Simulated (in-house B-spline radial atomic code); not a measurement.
# Fl⁸⁸⁺: excited configurations

Aim: the energies of several excited configurations of Fl⁸⁸⁺ above a reference configuration, each from its own self-consistent run.

Method: Dirac-Hartree-Fock, average of configuration, Fermi nucleus, basis-set limit. Code: in-house B-spline radial atomic code version 1.

**1. The system**

* element: flerovium (Z = 114)
* charge: +88
* electrons: 26
* configuration: [Ar] 3d8
* Hamiltonian: Dirac-Coulomb
* nucleus: Fermi, rms radius 6.104 fm

Outer shells as boxes (Hund's rule):

[Ar] 3d8
```
[Ar] core
3d [↑↓][↑↓][↑↓][↑ ][↑ ]
```

The boxes draw the filling by Hund's rule, which heavy ions in jj coupling don't follow; these runs average over all states of the configuration.

The configuration is taken from the isoelectronic series, and need not be the lowest at this charge.

The run's settings:

```ini
Z = 114
electrons = 26.0
configuration = [Ar] 3d8
hamiltonian = dirac
method = hf
spin_polarised = False
nucleus = fermi
rms_radius = 6.103572572549927
mass_number = 290
atomic_mass = 290.191875
speed_of_light = 137.035999084
```

From the earlier run of the reference: total energy -40606.946088 hartree. Levels, eight at most:

```csv
orbital,occupation,energy (eV),<r> (bohr)
2s1/2,2,-48938.6,0.03873
2p1/2,2,-47932.5,0.02986
2p3/2,4,-35815.4,0.04344
3s1/2,2,-18076.8,0.1010
3p1/2,2,-17614.3,0.09298
3p3/2,4,-14483.8,0.1150
3d3/2,3.2,-13831.2,0.09762
3d5/2,4.8,-13295.1,0.1036
```

**2. [Ne] 3s2 3p5 3d8 6f1**

Changes to the settings of step 1:

```diff
@@ -2,3 +2,3 @@
 electrons = 26.0
-configuration = [Ar] 3d8
+configuration = [Ne] 3s2 3p5 3d8 6f1
 hamiltonian = dirac
```

Results of the run (chosen fields of its result record, rounded):

```text
{
  "status": "converged",
  "iterations": 7,
  "energy [hartree]": {"total": -40149.4625538, "kinetic": 61687.9008415, "nuclear": -105770.393731, "coulomb": 4322.66051067, "exact_exchange": -389.630174842},
  "breit [hartree]": {"gaunt": 82.01248, "retardation": -7.566774, "frequency_dependence": -2.54325},
  "qed [hartree]": {"uehling": -34.86712, "wichmann_kroll": 2.222048},
  "recoil [hartree]": 0.04062932,
  "orbitals [hartree, bohr; first row names the columns]": [
    ["name", "occ", "eps", "<r>"],
    ["1s1/2", 2.0, -7710.3686, 0.0094805],
    ["2s1/2", 2.0, -1806.5296, 0.038703],
    ["2p1/2", 2.0, -1769.903, 0.029859],
    ["2p3/2", 4.0, -1323.9099, 0.04344],
    ["3s1/2", 2.0, -669.3769, 0.10077],
    ["3p1/2", 1.6667, -653.11191, 0.092716],
    ["3p3/2", 3.3333, -537.48455, 0.11459],
    ["3d3/2", 3.2, -513.81701, 0.097238],
    ["3d5/2", 4.8, -493.9729, 0.10315],
    ["6f5/2", 0.42857, -113.49233, 0.51871],
    ["6f7/2", 0.57143, -112.66027, 0.5234]
  ],
  "sum_r [bohr^k]": {"-1": 928.8681, "1": 2.395534, "2": 0.5103613},
  "energy_minus_base [hartree]": 457.483534
}
```

Wall time 0.43 s (1 thread, shared host).

energy_minus_base is the energy less that of the reference run.

**3. [Ne] 3s2 3p5 3d8 4p1**

Changes to the settings of step 2:

```diff
@@ -2,3 +2,3 @@
 electrons = 26.0
-configuration = [Ne] 3s2 3p5 3d8 6f1
+configuration = [Ne] 3s2 3p5 3d8 4p1
 hamiltonian = dirac
```

Result record:

```text
{
  "status": "converged",
  "iterations": 7,
  "energy [hartree]": {"total": -40334.8288734, "kinetic": 61945.8971644, "nuclear": -106289.579595, "coulomb": 4400.07926696, "exact_exchange": -391.225710061},
  "breit [hartree]": {"gaunt": 82.55985, "retardation": -7.64697, "frequency_dependence": -2.571995},
  "qed [hartree]": {"uehling": -34.8913, "wichmann_kroll": 2.224056},
  "recoil [hartree]": 0.04056877,
  "orbitals [hartree, bohr; first row names the columns]": [
    ["name", "occ", "eps", "<r>"],
    ["1s1/2", 2.0, -7706.1425, 0.009481],
    ["2s1/2", 2.0, -1803.0853, 0.038711],
    ["2p1/2", 2.0, -1766.3186, 0.029866],
    ["2p3/2", 4.0, -1320.5832, 0.043452],
    ["3s1/2", 2.0, -666.69516, 0.10082],
    ["3p1/2", 1.6667, -650.3909, 0.092762],
    ["3p3/2", 3.3333, -534.93314, 0.11468],
    ["3d3/2", 3.2, -511.08609, 0.097338],
    ["3d5/2", 4.8, -491.29089, 0.10325],
    ["4p1/2", 0.33333, -326.54473, 0.19274],
    ["4p3/2", 0.66667, -284.31667, 0.22346]
  ],
  "sum_r [bohr^k]": {"-1": 933.4229, "1": 2.088751, "2": 0.2538306},
  "energy_minus_base [hartree]": 272.117214
}
```

Wall time 0.38 s (1 thread, shared host).

Radial density 4πr²n(r) and radial functions P(r) = rR(r):

```csv
r (bohr),4πr²n,3p3/2,3d5/2,4p3/2
0.000877,72.13,0.0215,0.0001,0.0137
0.00125,100.2,0.0400,0.0003,0.0256
0.00179,133.8,0.0745,0.0008,0.0476
0.00256,168.7,0.1364,0.0023,0.0871
0.00366,197.1,0.2449,0.0062,0.1561
0.00524,208.7,0.4283,0.0163,0.2725
0.00749,197.4,0.7164,0.0422,0.4541
0.0107,174.3,1.1257,0.1050,0.7088
0.0153,169.8,1.6117,0.2497,1.0014
0.0219,199.3,1.9822,0.5552,1.1953
0.0313,217.0,1.8391,1.1174,1.0188
0.0448,178.0,0.7308,1.9692,0.1971
0.0640,155.3,-1.2640,2.8662,-1.0606
0.0915,169.2,-2.9897,3.2091,-1.5961
0.131,101.1,-2.9470,2.4794,-0.1398
0.187,25.05,-1.4511,1.1412,2.1084
0.268,5.102,-0.3006,0.2453,2.2232
0.383,0.4235,-0.0198,0.0183,0.7408
0.547,0.003241,-0.0003,0.0003,0.0675
0.782,7.829e-07,0.0000,0.0000,0.0011
```

Clear maxima of the radial density (full grid of the record): 0.0052, 0.031, 0.091 bohr.

**4. [Ne] 3s2 3p5 3d8 6g1**

Changes to the settings of step 3:

```diff
@@ -2,3 +2,3 @@
 electrons = 26.0
-configuration = [Ne] 3s2 3p5 3d8 4p1
+configuration = [Ne] 3s2 3p5 3d8 6g1
 hamiltonian = dirac
```

Result record:

```text
{
  "status": "converged",
  "iterations": 7,
  "energy [hartree]": {"total": -40147.5259653, "kinetic": 61685.2485809, "nuclear": -105765.921777, "coulomb": 4322.53407901, "exact_exchange": -389.386848528},
  "breit [hartree]": {"gaunt": 81.98919, "retardation": -7.560744, "frequency_dependence": -2.543561},
  "qed [hartree]": {"uehling": -34.86759, "wichmann_kroll": 2.222077},
  "recoil [hartree]": 0.04066542,
  "orbitals [hartree, bohr; first row names the columns]": [
    ["name", "occ", "eps", "<r>"],
    ["1s1/2", 2.0, -7710.4119, 0.0094805],
    ["2s1/2", 2.0, -1806.5748, 0.038702],
    ["2p1/2", 2.0, -1769.9487, 0.029859],
    ["2p3/2", 4.0, -1323.9526, 0.04344],
    ["3s1/2", 2.0, -669.34397, 0.10076],
    ["3p1/2", 1.6667, -653.09013, 0.092706],
    ["3p3/2", 3.3333, -537.42921, 0.11457],
    ["3d3/2", 3.2, -513.78821, 0.097223],
    ["3d5/2", 4.8, -493.93607, 0.10313],
    ["6g7/2", 0.44444, -111.30504, 0.48538],
    ["6g9/2", 0.55556, -110.89984, 0.48791]
  ],
  "sum_r [bohr^k]": {"-1": 928.8289, "1": 2.360714, "2": 0.4686032},
  "energy_minus_base [hartree]": 459.420122
}
```

Wall time 0.4 s (1 thread, shared host).

**5. [Ne] 3s2 3p5 3d8 4d1**

Changes to the settings of step 4:

```diff
@@ -2,3 +2,3 @@
 electrons = 26.0
-configuration = [Ne] 3s2 3p5 3d8 6g1
+configuration = [Ne] 3s2 3p5 3d8 4d1
 hamiltonian = dirac
```

Result record:

```text
{
  "status": "converged",
  "iterations": 7,
  "energy [hartree]": {"total": -40306.1582806, "kinetic": 61854.4357963, "nuclear": -106167.680979, "coulomb": 4397.90454107, "exact_exchange": -390.817638644},
  "breit [hartree]": {"gaunt": 82.27311, "retardation": -7.615865, "frequency_dependence": -2.545473},
  "qed [hartree]": {"uehling": -34.86334, "wichmann_kroll": 2.221814},
  "recoil [hartree]": 0.04062355,
  "orbitals [hartree, bohr; first row names the columns]": [
    ["name", "occ", "eps", "<r>"],
    ["1s1/2", 2.0, -7706.8545, 0.0094805],
    ["2s1/2", 2.0, -1803.188, 0.038708],
    ["2p1/2", 2.0, -1766.4991, 0.029864],
    ["2p3/2", 4.0, -1320.6286, 0.043451],
    ["3s1/2", 2.0, -666.65388, 0.10083],
    ["3p1/2", 1.6667, -650.32203, 0.092778],
    ["3p3/2", 3.3333, -534.87774, 0.1147],
    ["3d3/2", 3.2, -511.081, 0.097328],
    ["3d5/2", 4.8, -491.28923, 0.10325],
    ["4d3/2", 0.4, -274.25716, 0.20892],
    ["4d5/2", 0.6, -266.69911, 0.2162]
  ],
  "sum_r [bohr^k]": {"-1": 932.353, "1": 2.088851, "2": 0.254025},
  "energy_minus_base [hartree]": 300.787807
}
```

Run time: 0.3 s. Hardware: 1 thread, shared host.

**6. Configuration [Ar] 3d7 7f1**

Changes to the settings of step 5:

```diff
@@ -2,3 +2,3 @@
 electrons = 26.0
-configuration = [Ne] 3s2 3p5 3d8 4d1
+configuration = [Ar] 3d7 7f1
 hamiltonian = dirac
```

Result record:

```text
{
  "status": "converged",
  "iterations": 7,
  "energy [hartree]": {"total": -40193.4364461, "kinetic": 61903.3057701, "nuclear": -106011.043309, "coulomb": 4307.61172559, "exact_exchange": -393.31063264},
  "breit [hartree]": {"gaunt": 82.78104, "retardation": -7.650493, "frequency_dependence": -2.612574},
  "qed [hartree]": {"uehling": -34.94203, "wichmann_kroll": 2.228079},
  "recoil [hartree]": 0.04040794,
  "orbitals [hartree, bohr; first row names the columns]": [
    ["name", "occ", "eps", "<r>"],
    ["1s1/2", 2.0, -7709.2252, 0.0094818],
    ["2s1/2", 2.0, -1807.2198, 0.038712],
    ["2p1/2", 2.0, -1770.3728, 0.02985],
    ["2p3/2", 4.0, -1324.7693, 0.04341],
    ["3s1/2", 2.0, -670.7159, 0.10075],
    ["3p1/2", 2.0, -653.91561, 0.092718],
    ["3p3/2", 4.0, -538.12212, 0.1146],
    ["3d3/2", 2.8, -515.05929, 0.097181],
    ["3d5/2", 4.2, -495.16137, 0.1031],
    ["7f5/2", 0.42857, -83.128949, 0.73357],
    ["7f7/2", 0.57143, -82.600796, 0.73897]
  ],
  "sum_r [bohr^k]": {"-1": 930.9808, "1": 2.616846, "2": 0.8173303},
  "energy_minus_base [hartree]": 413.509641
}
```

It took 0.4 s on 1 thread, shared host.

**7. All configurations in order**

| net move | configuration | energy above the reference (eV) | largest <r> (bohr) |
| --- | --- | --- | --- |
| 3p → 4p | [Ne] 3s2 3p5 3d8 4p1 | 7404.69 | 0.223 |
| 3p → 4d | [Ne] 3s2 3p5 3d8 4d1 | 8184.85 | 0.216 |
| 3d → 7f | [Ar] 3d7 7f1 | 11252.2 | 0.739 |
| 3p → 6f | [Ne] 3s2 3p5 3d8 6f1 | 12448.8 | 0.523 |
| 3p → 6g | [Ne] 3s2 3p5 3d8 6g1 | 12501.5 | 0.488 |

Quantum defects of the promoted electron, δ = n − ζ/√(−2ε) with ζ = 89 and ε its orbital energy in hartree:

| promotion | δ |
| --- | --- |
| 3p → 4p | 0.357 |
| 3p → 4d | 0.168 |
| 3d → 7f | 0.085 |
| 3p → 6f | 0.080 |
| 3p → 6g | 0.029 |

**Reading.** The lowest of them is 3p → 4p at 7404.69 eV and the highest 3p → 6g at 12501.5 eV. Of those tabulated, the defect is largest for 4p (0.36) and least for 6g (0.03); at this charge much of the defect is relativistic. Two partly filled shells share a symmetry and can mix in the average, which may lower the energy, for: 3p → 4p; 3p → 4d. These are averages over configurations, without correlation, not spectroscopic levels.
